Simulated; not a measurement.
# CdSe (rocksalt type): from bands to localised orbitals, part 3 of 4

Aim: build maximally localised Wannier functions for CdSe (rocksalt type) from several sets of trial orbitals, and check spreads and centres, and how well the models interpolate the bands. The runs, in order: PBE, anion s p, 6×6×6; PBE, anion s p, 4×4×4; PBE, anion s p, 8×8×8; PBE, anion p, 6×6×6; PBE, all s p, disentangled, 6×6×6; PBE, metal d and anion p, 6×6×6; PBE, metal d, 6×6×6; r2SCAN, anion s p, 6×6×6; r2SCAN, all s p, disentangled, 6×6×6; r2SCAN, metal d and anion p, 6×6×6; HSE06, anion s p, 6×6×6 (level, trial orbitals, Wannier mesh).

Plane waves, PAW. The steps go on from the part before.

## 8. PBE, metal d, 6×6×6

input.yaml

```yaml
crystal:
  lattice:
    - [0.0, 2.8429458735, 2.8429458735]
    - [2.8429458735, 0.0, 2.8429458735]
    - [2.8429458735, 2.8429458735, 0.0]
  atoms:
    - { symbol: Cd, position: [0.0, 0.0, 0.0] }
    - { symbol: Se, position: [0.5, 0.5, 0.5] }
kpoints:
  mp_grid: { grid: [6, 6, 6] }
  band_path:
    path:
      - [[0.0, 0.0, 0.0], [0.5, -5.023413781798e-17, 0.5], [0.625, 0.25, 0.625]]
      - [[0.375, 0.375, 0.75], [0.0, 0.0, 0.0], [0.5, 0.5, 0.5], [0.5, 0.25, 0.75], [0.5, -5.023413781798e-17, 0.5]]
    npoints: 10
hamiltonian:
  xc: pbe
scf:
  occupations: { method: fermi_dirac, width: 0.02 }
  n_extra_bands: 6
output:
  forces: false
  stress: false
  eigenvalues: true
  wannier:
    kmesh: [6, 6, 6]
    projections: [{ species: Cd, l: d, shell: 4 }]
    minimise: true
    write_hr: true
    conv_tol: 1.0e-08
    max_iter: 3000
```

Run with:

```bash
$ dft run input.yaml --threads 4 --pin off --max-ram 3686MiB --backend cpu --events-out ev --progress --plain --runs-dir out
```

The program printed:

```text
Warning: RAYON_NUM_THREADS=4 ignored (pool sized by the plan → 4); use --threads N
scf.n_extra_bands = 6 over 18 filled bands (N_el = 36.0): the run solves 24 bands
Engine: dft, aarch64-unknown-linux-gnu
Pseudopotentials: kind: paw
Pseudopotential: Cd, paw, valence charge 20, recommended cutoff 420 eV (normal), Cd.paw
Pseudopotential: Se, paw, valence charge 16, recommended cutoff 420 eV (normal), Se.paw
Functional definition: PBE
  parameter kappa = 0.804
  parameter beta = 0.06672455060314922
  exchange = pbe_x(kappa = kappa, mu = beta*pi^2/3)
  correlation = pbe_c(beta = beta)
Crystal: 2 atoms, lattice volume = 45.955 Å³
Basis set: ecut = 420 eV, 893 PW (Γ)
Bands: 24, of which v1, the nominal top of the filled ones, is band 18 counted from 1 (17 counted from 0)
Symmetry: 48 space group operations
Space group: Fm-3m (ITA 225), of the structure as read, at distance tolerance 3.6e-5 Å
k-points: 16 of 216
Non-local potential: Cd, projectors of the file, l = 0: 3, l = 1: 2, l = 2: 2, l = 3: 1
Non-local potential: Se, projectors of the file, l = 0: 2, l = 1: 2, l = 2: 3, l = 3: 1
PAW form: soft (Blöchl's): semilocal exchange-correlation on the pseudo side does not see the compensation charge
PAW one-centre angular grid: Cd, 590 points (default); XC on 64 Gauss nodes
PAW one-centre angular grid: Se, 590 points (default); XC on 64 Gauss nodes
Initial density: superposition of atomic densities (neutral atoms: chi_scale 0, normalization atom), corrected by the library's trained network
Initial wavefunctions: pseudopotential atomic-orbital guess
Functional: x = pbe(κ = 0.804, μ = 0.2195149727645171), c = pbe(β = 0.06672455060314922)
SCF iter   1: F=—  HF=-13724.490581 eV  |F-HF|=—  |Δ(HF+E_count)|=         —  Δρ=7.62e-4  dr2=1.92e-4  ethr=1.77e-3  ⟨swp⟩=5.2  Hψ=1693  notcnv=0
preconditioner: auto → LDOS  [insulator: Δε(μ)=0.256 eV  Ē_g=14.154 eV  σ=0.020 eV  W_gap=0.82  n_scr=14 (ndim 8)  ℏωp=23.2 eV  f_vac=0.033  D(μ)=1.18/eV (n_scr^D=8)  ε∞_Penn≈3.7  β→1.0]
SCF iter   2: F=—  HF=-13724.491377 eV  |F-HF|=—  |Δ(HF+E_count)|=   7.95e-4  Δρ=3.30e-4  dr2=3.31e-5  ethr=5.33e-7  ⟨swp⟩=2.1  Hψ=860  notcnv=0  defer=17
SCF iter   3: F=—  HF=-13724.491381 eV  |F-HF|=—  |Δ(HF+E_count)|=   4.09e-6  Δρ=1.28e-4  dr2=4.66e-6  ethr=9.21e-8  ⟨swp⟩=2.0  Hψ=649  notcnv=0  defer=17
SCF iter   4: F=—  HF=-13724.491380 eV  |F-HF|=—  |Δ(HF+E_count)|=   8.62e-7  Δρ=3.65e-5  dr2=3.94e-7  ethr=1.30e-8  ⟨swp⟩=2.4  Hψ=671  notcnv=0  defer=17
iter 5 did not close the SCF: its close was put off for the readings that it lacked (scf_convergence_deferred on its scf_iter line)
SCF iter   5: F=-13724.491380 eV  HF=-13724.491380 eV  |F-HF|=1.99e-8  |Δ(HF+E_count)|=   4.84e-8  Δρ=5.69e-6  dr2=1.08e-8  ethr=1.10e-9  ⟨swp⟩=2.0  Hψ=626  notcnv=0  defer=17
SCF iter   6: F=-13724.491380 eV  HF=-13724.491380 eV  |F-HF|=4.24e-10  |Δ(HF+E_count)|=   7.53e-9  Δρ=1.29e-6  dr2=3.44e-10  ethr=2.99e-11  ⟨swp⟩=3.9  Hψ=1304  notcnv=0
SCF 1 converged in 6 iterations: F = -13724.491380 eV  dr2 = 3.44e-10
NSCF: frozen V_eff on 62 k-points
NSCF: frozen V_eff on 19 k-points
WARN: eigensolver did not converge (k=12): 1 band(s) unlocked after 20 sweeps at ethr=1.20e-12 eV (storage-precision floor; scheduled 1.00e-12 eV) (lowest unlocked band 23, counted from 0; max residual 3.53e-5 eV among the unlocked bands, 3.53e-5 eV over every band; other slots of this pass that fall short are told together in one closing line; warning suppressed until the next SCF loop or pass starts)
WARN: eigensolver did not converge in 2 slots of this pass, the one above among them; of largest residual over every band (k=12): 1 band(s) unlocked (lowest unlocked band 23, counted from 0; max residual 3.53e-5 eV among the unlocked bands, 3.53e-5 eV over every band); of lowest unlocked band (k=12): band 23
the Wannier pass solved 19 of the 216 points of its mesh, and has the states at the others by symmetry: states obtained by the crystal's operations at points that were solved too leave a residual of 5.13e-13 eV (read by the count's bands and the next), within 4.17e-6 eV
SCF converged after 6 iterations
Free energy (F): -13724.491380 eV
Harris-Foulkes:  -13724.491380 eV  (|F-HF|=4.24e-10)
Internal energy: -13724.489804 eV  (E = F + TS)
E sigma→0 (E₀):  -13724.490592 eV
Entropy (-TS):   -0.001576 eV (-0.788 meV/atom)
Fermi energy:    10.550374 eV
--- Per-component energies (eV) ---
  E_band       = -787.743070
  E_kinetic    = 623.773882
  E_local      = -5429.744147  (includes V_loc(G=0)·N_el)
  E_nonlocal   = -561.711894
  E_hartree    = 2611.086610
  E_xc         = -281.005946
  E_vxc        = -319.923407  (∫ρ·V_xc dr)
  E_paw        = -5995.266155  (= ΣΔE_a)
  E_vpaw       = -322.309391  (= ΣTr[D̂ρ^β])
  E_aug_tail   = -0.000487  (compensation charges beyond the density's cutoff)
  E_ewald      = -4691.621666
  E_smearing   = -0.001576  (= −TS)
  E_closure    = -0.000000  (closes the sum)
  Σ components = -13724.491380   (vs F -13724.491380, Δ=0.00e0)
--- Band table (eV; the first three rows and the last of 16) ---
  k-point 0: bands = ["-91.4033", "-52.4740", "-52.4740", "-52.4740", "-36.2333", "-36.2333", "-36.2300", "-36.2300", "-36.2300", "-2.5236", "2.5878", "2.5878", "2.6049", "2.6049", "2.6049", "9.8896", "9.8896", "9.8896", "10.7763", "19.2536", "19.2536", "19.2536", "20.4874", "20.4874"]
  k-point 1: bands = ["-91.4033", "-52.4742", "-52.4741", "-52.4741", "-36.2332", "-36.2332", "-36.2300", "-36.2300", "-36.2300", "-2.3182", "2.5266", "2.5266", "2.5853", "2.6402", "2.6402", "7.9475", "10.0276", "10.0276", "12.6491", "17.4916", "18.2635", "18.2635", "20.1244", "20.2040"]
  k-point 2: bands = ["-91.4033", "-52.4746", "-52.4741", "-52.4741", "-36.2332", "-36.2332", "-36.2299", "-36.2299", "-36.2299", "-1.8379", "2.4052", "2.4052", "2.5088", "2.7162", "2.7162", "6.1674", "10.3383", "10.3383", "13.6562", "16.5181", "16.5181", "16.6799", "20.4977", "21.7273"]
  k-point 15: bands = ["-91.4033", "-52.4747", "-52.4745", "-52.4744", "-36.2333", "-36.2331", "-36.2300", "-36.2298", "-36.2296", "-1.6062", "2.5332", "2.5436", "2.6986", "2.8097", "3.2169", "6.7770", "7.5818", "7.8069", "12.4704", "16.9812", "17.7748", "19.1368", "21.8556", "23.6702"]
Wannier search: line search 1 of at most 3000: gauge-dependent spread (as the search counts it) 0.0371660 Å², largest recent change 1.7e-3 Å² and fall left 8.2e-8 Å² against conv_tol 1.0e-8 Å², 0 stops escaped
```

It took 1.6 s on 4 threads of Arm Neoverse V1, shared host; peak memory 0.34 GiB.

The eigensolver's warning concerns residuals under 0.0001 eV, too small to move the results.

wannier.win names the bands that the functions span: 11-15 (counted from 1; 18 are filled by count, though the bands overlap).

The head of wannier.spreads.toml:

```toml
omega_i_ang2 = 4.414818779882914
omega_d_ang2 = 0.00000000000000000000000009993182422207213
omega_od_ang2 = 0.036278062644929936
omega_total_ang2 = 4.451096842527844
least_projectability = 0.8044468091752351
b_vectors_match_mmn = true
n_iter = 23
converged = true
rejected_fitted_steps = 0
```

The functions (centres in Å, on-site energies from the highest level of the last filled band):

```
n      x      y      z  spread (Å²)  on-site (eV)  nearest atoms  distance (Å)
1  0.000  0.000  0.000        1.220        -7.938            Cd1          0.00
2  0.000  0.000  0.000        0.671        -7.905            Cd1          0.00
3  0.000  0.000  0.000        0.671        -7.905            Cd1          0.00
4  0.000  0.000  0.000        1.220        -7.938            Cd1          0.00
5  0.000  0.000  0.000        0.671        -7.905            Cd1          0.00
```

The largest hoppings ⟨m, 0|H|n, R⟩, one of each Hermitian pair (signs follow the phases of the functions):

```csv
m,n,R,distance (Å),t (eV)
1,1,1 1 -1,5.69,0.084
4,4,1 -1 1,5.69,0.063
4,4,1 -1 -1,5.69,0.063
4,4,0 0 1,4.02,-0.061
4,4,1 -1 0,4.02,-0.061
1,1,0 1 0,4.02,-0.043
1,1,1 0 0,4.02,-0.043
1,1,1 0 -1,4.02,-0.043
1,1,0 1 -1,4.02,-0.043
4,1,1 -1 -1,5.69,-0.037
1,4,1 -1 -1,5.69,-0.037
4,1,1 -1 1,5.69,0.037
1,4,1 -1 1,5.69,0.037
1,4,0 1 -1,4.02,-0.031
```

Interpolated bands at the corners of the path, eV from the highest level of the last filled band:

| point | e1 | e2 | e3 | e4 | e5 |
| --- | --- | --- | --- | --- | --- |
| Γ | -7.97 | -7.97 | -7.95 | -7.95 | -7.95 |
| X | -8.07 | -7.88 | -7.75 | -7.75 | -7.22 |
| U | -8.03 | -8.02 | -7.85 | -7.77 | -7.45 |
| K | -8.03 | -8.02 | -7.85 | -7.77 | -7.45 |
| Γ | -7.97 | -7.97 | -7.95 | -7.95 | -7.95 |
| L | -8.21 | -8.21 | -8.12 | -7.80 | -7.80 |
| W | -8.08 | -7.94 | -7.94 | -7.75 | -7.36 |
| X | -8.07 | -7.88 | -7.75 | -7.75 | -7.22 |

Along the path each interpolated band stays within 0.00, 0.00, 0.00, 0.00, 0.01 eV of the nearest computed level, from the lowest band up.

## 9. r2SCAN, anion s p, 6×6×6

Changes to input.yaml since step 8:

```diff
@@ -16,3 +16,3 @@
 hamiltonian:
-  xc: pbe
+  xc: r2scan
 scf:
@@ -26,3 +26,3 @@
     kmesh: [6, 6, 6]
-    projections: [{ species: Cd, l: d, shell: 4 }]
+    projections: [{ species: Se, l: s, shell: 4 }, { species: Se, l: p, shell: 4 }]
     minimise: true
```

Run with:

```bash
$ dft run input.yaml --threads 4 --pin off --max-ram 3686MiB --backend cpu --events-out ev --progress --plain --runs-dir out
```

The program printed, cut to the lines that bear on the results:

```text
Warning: RAYON_NUM_THREADS=4 ignored (pool sized by the plan → 4); use --threads N
scf.n_extra_bands = 6 over 18 filled bands (N_el = 36.0): the run solves 24 bands
[...]
Pseudopotentials: kind: paw
Pseudopotential: Cd, paw, valence charge 20, recommended cutoff 500 eV (meta_gga), Cd.paw
Pseudopotential: Se, paw, valence charge 16, recommended cutoff 500 eV (meta_gga), Se.paw
Functional definition: r2SCAN
[...]
Crystal: 2 atoms, lattice volume = 45.955 Å³
Basis set: ecut = 500 eV, 1211 PW (Γ), exchange–correlation on 120×120×120 points (64 copies of the dense FFT grid, shifted against one another)
[...]
WARN: eigensolver did not converge (k=12): 1 band(s) unlocked after 20 sweeps at ethr=1.24e-12 eV (storage-precision floor; scheduled 1.00e-12 eV) (lowest unlocked band 23, counted from 0; max residual 3.84e-6 eV among the unlocked bands, 3.84e-6 eV over every band; other slots of this [...]
SCF converged after 7 iterations
Free energy (F): -13747.620857 eV
[...]
E sigma→0 (E₀):  -13747.620284 eV
Entropy (-TS):   -0.001146 eV (-0.573 meV/atom)
Fermi energy:    10.300163 eV
[...]
--- Band table (eV; the first three rows and the last of 16) ---
[... band rows left out ...]
[...]
Wannier search: line search 1 of at most 3000: gauge-dependent spread (as the search counts it) 1.9584144 Å², largest recent change 1.3e-1 Å² and fall left 3.3e-4 Å² against conv_tol 1.0e-8 Å², 0 stops escaped
```

It took 2.5 s on 4 threads of Arm Neoverse V1, shared host; peak memory 0.44 GiB.

The eigensolver's warning concerns residuals under 0.0001 eV, too small to move the results.

wannier.win names the bands that the functions span: 10, 16-18 (counted from 1; 18 are filled).

The head of wannier.spreads.toml:

```toml
omega_i_ang2 = 8.769021941209246
omega_d_ang2 = 0.004365843154083981
omega_od_ang2 = 1.0949200317237975
omega_total_ang2 = 9.868307816087128
least_projectability = 0.781554411173176
b_vectors_match_mmn = true
n_iter = 31
converged = true
rejected_fitted_steps = 0
```

The functions (centres in Å, on-site energies from the highest level of the last filled band):

| n | x | y | z | spread (Å²) | on-site (eV) | nearest atoms | distance (Å) |
| --- | --- | --- | --- | --- | --- | --- | --- |
| 1 | 2.565 | 3.121 | 3.121 | 2.467 | -4.905 | Se2 | 0.48 |
| 2 | 3.121 | 2.565 | 3.121 | 2.467 | -4.905 | Se2 | 0.48 |
| 3 | 2.565 | 2.565 | 2.565 | 2.467 | -4.905 | Se2 | 0.48 |
| 4 | 3.121 | 3.121 | 2.565 | 2.467 | -4.905 | Se2 | 0.48 |

Along the path each interpolated band stays within 0.01, 0.15, 0.08, 0.08 eV of the nearest computed level, from the lowest band up.

(Part 3 of 4 ends here.)
